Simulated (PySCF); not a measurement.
# Ways to converge the SCF of Xe⁺, part 2 of 2

PySCF 2.14.0; each run moves one setting of the base script, with the edits that it forces. Earlier steps stand in the parts before.

## Step 4: Damping 0.5

Variant 2 changes damping: none → 0.5.

Contents of input.py:

```python
from pyscf import gto, dft

mol = gto.M(
    atom='Xe 0 0 0',
    basis='jorge-dzp-dkh',
    charge=1,
    spin=1,
    verbose=4,
)
mf = dft.UKS(mol, xc='pw91')
mf = mf.sfx2c1e()
mf.damp = 0.5
mf.diis_start_cycle = 8
mf = mf.newton()
mf.kernel()
mf.analyze()
print('orbital energies (hartree):', [e[max(0, n-3):n+3].round(4) for e, n in zip(mf.mo_energy, mol.nelec)])
```

Command:

```bash
$ OMP_NUM_THREADS=1 python input.py
```

The log of the run:

```text
[... 21 set-up lines left out, the same as in an earlier log ...]
initial guess = minao
damping factor = 0.5
[... 2 set-up lines left out, the same as in an earlier log ...]
diis_start_cycle = 8
[... 50 set-up lines left out, the same as in an earlier log ...]
[... the frontier-level lines of each cycle are left out ...]
[... 1 set-up line left out, the same as in an earlier log ...]
[... 1 set-up line left out, the same as in an earlier log ...]
[... 1 set-up line left out, the same as in an earlier log ...]
Initial guess E= -7440.10237176845  |g|= 0.3436
macro= 0  E= -7440.11880154425  delta_E= -0.0164298  |g|= 0.0091636  3 KF 9 JK
macro= 1  E= -7440.11880154931  delta_E= -5.0577e-09  |g|= 1.31599e-05  2 KF 7 JK
macro= 2  E= -7440.11880154931  delta_E= -3.63798e-12  |g|= 9.6779e-06  1 KF 2 JK
Canonicalize SCF orbitals
macro X = 3  E=-7440.11880154931  |g|= 9.6779e-06  total 7 KF 22 JK

converged SCF energy = -7440.11880154931  <S^2> = 0.7502217  2S+1 = 2.0002217
**** SCF Summaries ****
Total Energy =                       -7440.118801549309865
Nuclear Repulsion Energy =               0.000000000000000
One-electron Energy =               -10117.748710813970320
Two-electron Energy =                 2677.629909264660910
Two-electron Coulomb Energy =         2865.130719528216559
DFT Exchange-Correlation Energy =     -187.500810263555650
**** MO energy ****
                             alpha | beta                alpha | beta
MO #1   energy= -1263.03591832561  | -1263.03491068377  occ= 1 | 1
MO #2   energy= -198.338922855232  | -198.338440773377  occ= 1 | 1
MO #3   energy= -178.459994829104  | -178.458286505963  occ= 1 | 1
MO #4   energy= -178.456940274541  | -178.456558044993  occ= 1 | 1
MO #5   energy= -178.456940274276  | -178.45655804469   occ= 1 | 1
MO #6   energy= -41.9419597546522  | -41.9411383006969  occ= 1 | 1
MO #7   energy= -35.4904813074878  | -35.4885658477013  occ= 1 | 1
MO #8   energy= -35.4834527331508  | -35.482996226991   occ= 1 | 1
MO #9   energy= -35.4834527325111  | -35.4829962266208  occ= 1 | 1
MO #10  energy= -25.8537359858657  | -25.8521759928366  occ= 1 | 1
MO #11  energy= -25.8521974640506  | -25.8509674936431  occ= 1 | 1
MO #12  energy= -25.8521974637805  | -25.8509674934803  occ= 1 | 1
MO #13  energy= -25.8475580298601  | -25.8473254989133  occ= 1 | 1
MO #14  energy= -25.8475580297773  | -25.847325498854   occ= 1 | 1
MO #15  energy= -8.28427486974764  | -8.28220825259024  occ= 1 | 1
MO #16  energy= -6.18175257536131  | -6.17728773428411  occ= 1 | 1
MO #17  energy= -6.16165966928976  | -6.16071187309534  occ= 1 | 1
MO #18  energy= -6.16165966568899  | -6.16071187038527  occ= 1 | 1
MO #19  energy= -2.41570988470638  | -2.40978010899864  occ= 1 | 1
MO #20  energy= -2.40878163962811  | -2.4044626228638   occ= 1 | 1
MO #21  energy= -2.40878163673252  | -2.40446261749785  occ= 1 | 1
MO #22  energy= -2.38853764548332  | -2.3877964970364   occ= 1 | 1
MO #23  energy= -2.38853764536559  | -2.38779649597185  occ= 1 | 1
MO #24  energy= -1.16574895914839  | -1.13976262155404  occ= 1 | 1
MO #25  energy= -0.687533589775342 | -0.623585533912503 occ= 1 | 1
MO #26  energy= -0.638438402105854 | -0.623585500877299 occ= 1 | 1
MO #27  energy= -0.638438398847081 | -0.625097375914953 occ= 1 | 0
MO #28  energy= -0.0567463908561416 | -0.0350596758969169 occ= 0 | 0
MO #29  energy= -0.0375225958389459 | -0.0324228580897224 occ= 0 | 0
MO #30  energy= -0.0375225914515135 | -0.0324228459419094 occ= 0 | 0
MO #31  energy= -0.0370310614648833 | -0.020217996270673 occ= 0 | 0
MO #32  energy= 1.03076066197887   | 1.07444462320572   occ= 0 | 0
MO #33  energy= 1.04220367802142   | 1.07444484650555   occ= 0 | 0
MO #34  energy= 1.04220368228939   | 1.0749701538429    occ= 0 | 0
MO #35  energy= 1.07814687749821   | 1.08466449491782   occ= 0 | 0
MO #36  energy= 1.07814687763769   | 1.08466453619291   occ= 0 | 0
MO #37  energy= 1.6211173878766    | 1.62470373062611   occ= 0 | 0
MO #38  energy= 1.62416729874566   | 1.62732392689208   occ= 0 | 0
MO #39  energy= 1.62416730209842   | 1.62732396720374   occ= 0 | 0
MO #40  energy= 1.63332055303267   | 1.63529134143584   occ= 0 | 0
MO #41  energy= 1.63332055333575   | 1.63529135973372   occ= 0 | 0
MO #42  energy= 1.64860081106963   | 1.64877432024488   occ= 0 | 0
MO #43  energy= 1.64860081114938   | 1.64877432422731   occ= 0 | 0
MO #44  energy= 33.3806427645571   | 33.3836069884648   occ= 0 | 0
MO #45  energy= 33.3900573905058   | 33.3907153458511   occ= 0 | 0
MO #46  energy= 33.390057391537    | 33.3907153464338   occ= 0 | 0
MO #47  energy= 144.705866345115   | 144.70699543309    occ= 0 | 0
MO #48  energy= 2296.20910467511   | 2296.21000355568   occ= 0 | 0

To work with the spin densities directly, `use mulliken_meta_spin()` only printing them here.

 ** Mulliken spin pop alpha/beta on meta-lowdin orthogonal AOs **
 ** Mulliken Spin Density (per AO)  **
spin_pop of  0 Xe 1s       -0.00000
spin_pop of  0 Xe 2s        0.00000
spin_pop of  0 Xe 3s       -0.00000
spin_pop of  0 Xe 4s       -0.00000
spin_pop of  0 Xe 5s        0.00069
spin_pop of  0 Xe 6s       -0.00075
spin_pop of  0 Xe 7s       -0.00016
spin_pop of  0 Xe 8s       -0.00001
spin_pop of  0 Xe 2px       0.00000
spin_pop of  0 Xe 2py       0.00000
spin_pop of  0 Xe 2pz       0.00000
spin_pop of  0 Xe 3px      -0.00000
spin_pop of  0 Xe 3py      -0.00000
spin_pop of  0 Xe 3pz      -0.00000
spin_pop of  0 Xe 4px       0.00040
spin_pop of  0 Xe 4py       0.00016
spin_pop of  0 Xe 4pz       0.00002
spin_pop of  0 Xe 5px       0.68445
spin_pop of  0 Xe 5py       0.27666
spin_pop of  0 Xe 5pz       0.02705
spin_pop of  0 Xe 6px       0.00412
spin_pop of  0 Xe 6py       0.00186
spin_pop of  0 Xe 6pz       0.00048
spin_pop of  0 Xe 7px       0.00311
spin_pop of  0 Xe 7py       0.00136
spin_pop of  0 Xe 7pz       0.00029
spin_pop of  0 Xe 3dxy     -0.00000
spin_pop of  0 Xe 3dyz     -0.00000
spin_pop of  0 Xe 3dz^2    -0.00000
spin_pop of  0 Xe 3dxz     -0.00000
spin_pop of  0 Xe 3dx2-y2   -0.00000
spin_pop of  0 Xe 4dxy     -0.00013
spin_pop of  0 Xe 4dyz     -0.00006
spin_pop of  0 Xe 4dz^2    -0.00006
spin_pop of  0 Xe 4dxz     -0.00010
spin_pop of  0 Xe 4dx2-y2   -0.00012
spin_pop of  0 Xe 5dxy      0.00027
spin_pop of  0 Xe 5dyz      0.00006
spin_pop of  0 Xe 5dz^2     0.00011
spin_pop of  0 Xe 5dxz      0.00011
spin_pop of  0 Xe 5dx2-y2    0.00015
spin_pop of  0 Xe 4f-3      0.00000
spin_pop of  0 Xe 4f-2      0.00000
spin_pop of  0 Xe 4f-1      0.00000
spin_pop of  0 Xe 4f+0      0.00000
spin_pop of  0 Xe 4f+1      0.00000
spin_pop of  0 Xe 4f+2      0.00000
spin_pop of  0 Xe 4f+3      0.00000
 ** Mulliken Spin Density (per atom)  **
spin density of  0 Xe =      1.00000
 ** Mulliken pop alpha/beta on meta-lowdin orthogonal AOs **
 ** Mulliken pop       alpha | beta **
pop of  0 Xe 1s        1.00000 | 1.00000
pop of  0 Xe 2s        1.00000 | 1.00000
pop of  0 Xe 3s        1.00000 | 1.00000
pop of  0 Xe 4s        0.99975 | 0.99975
pop of  0 Xe 5s        0.98897 | 0.98828
pop of  0 Xe 6s        0.00907 | 0.00981
pop of  0 Xe 7s        0.00167 | 0.00183
pop of  0 Xe 8s        0.00032 | 0.00033
pop of  0 Xe 2px       1.00000 | 1.00000
pop of  0 Xe 2py       1.00000 | 1.00000
pop of  0 Xe 2pz       1.00000 | 1.00000
pop of  0 Xe 3px       0.99999 | 0.99999
pop of  0 Xe 3py       0.99999 | 0.99999
pop of  0 Xe 3pz       0.99999 | 0.99999
pop of  0 Xe 4px       0.99954 | 0.99914
pop of  0 Xe 4py       0.99953 | 0.99937
pop of  0 Xe 4pz       0.99953 | 0.99951
pop of  0 Xe 5px       0.99046 | 0.30601
pop of  0 Xe 5py       0.99145 | 0.71479
pop of  0 Xe 5pz       0.99205 | 0.96500
pop of  0 Xe 6px       0.00572 | 0.00160
pop of  0 Xe 6py       0.00507 | 0.00321
pop of  0 Xe 6pz       0.00467 | 0.00419
pop of  0 Xe 7px       0.00427 | 0.00116
pop of  0 Xe 7py       0.00395 | 0.00258
pop of  0 Xe 7pz       0.00375 | 0.00345
pop of  0 Xe 3dxy      0.99999 | 0.99999
pop of  0 Xe 3dyz      0.99999 | 0.99999
pop of  0 Xe 3dz^2     0.99999 | 0.99999
pop of  0 Xe 3dxz      0.99999 | 0.99999
pop of  0 Xe 3dx2-y2    0.99999 | 0.99999
pop of  0 Xe 4dxy      0.99918 | 0.99931
pop of  0 Xe 4dyz      0.99927 | 0.99932
pop of  0 Xe 4dz^2     0.99926 | 0.99932
pop of  0 Xe 4dxz      0.99922 | 0.99932
pop of  0 Xe 4dx2-y2    0.99919 | 0.99931
pop of  0 Xe 5dxy      0.00096 | 0.00069
pop of  0 Xe 5dyz      0.00074 | 0.00068
pop of  0 Xe 5dz^2     0.00080 | 0.00068
pop of  0 Xe 5dxz      0.00080 | 0.00069
pop of  0 Xe 5dx2-y2    0.00085 | 0.00069
pop of  0 Xe 4f-3      0.00000 | 0.00000
pop of  0 Xe 4f-2      0.00000 | 0.00000
pop of  0 Xe 4f-1      0.00000 | 0.00000
pop of  0 Xe 4f+0      0.00000 | 0.00000
pop of  0 Xe 4f+1      0.00000 | 0.00000
pop of  0 Xe 4f+2      0.00000 | 0.00000
pop of  0 Xe 4f+3      0.00000 | 0.00000
In total            27.00000 | 26.00000
 ** Mulliken atomic charges   ( Nelec_alpha | Nelec_beta ) **
charge of  0Xe =      1.00000  (    27.00000     26.00000 )
Dipole moment(X, Y, Z, Debye): -0.00000, -0.00000,  0.00000
orbital energies (hartree): [array([-0.6875, -0.6384, -0.6384, -0.0567, -0.0375, -0.0375]), array([-1.1398, -0.6236, -0.6236, -0.6251, -0.0351, -0.0324])]
```

Run time: 3.3 s. Hardware: 1 thread of Intel Xeon Platinum 8259CL at 2.50GHz, shared host.

Outcome: E(SCF) = -7440.118802 Eh (no change), 3 macro-iterations, ⟨S²⟩ = 0.750.

## Step 5: All runs together

What follows sums up all 2 parts.

| run | E(SCF) (hartree) | from base (eV) | cycles | gap, α spin (eV) |
| --- | --- | --- | --- | --- |
| base | -7440.118802 | 0 | 3 macro | 15.83 |
| initial guess vsap | -7440.118802 | 0.0000 | 3 macro | 15.83 |
| damping 0.5 | -7440.118802 | 0.0000 | 3 macro | 15.83 |

Wall time on 1 thread of Intel Xeon Platinum 8259CL at 2.50GHz, shared host, start-up included: base 3.5 s; initial guess vsap 3.7 s; damping 0.5 3.3 s.

Distance from each run's final energy (log10 hartree) by cycle:

| run | cycle 1 | cycle 2 | cycle 3 | cycle 5 | cycle 8 | cycle 12 |
| --- | --- | --- | --- | --- | --- | --- |
| base | -8.3 | < -11 | < -11 | done | done | done |
| initial guess vsap | -6.7 | < -11 | < -11 | done | done | done |
| damping 0.5 | -8.3 | < -11 | < -11 | done | done | done |

In words: With initial guess vsap or damping 0.5 the SCF ends at the base energy. The cycles with damping 0.5 repeat those of the base digit for digit, so the setting never acted.
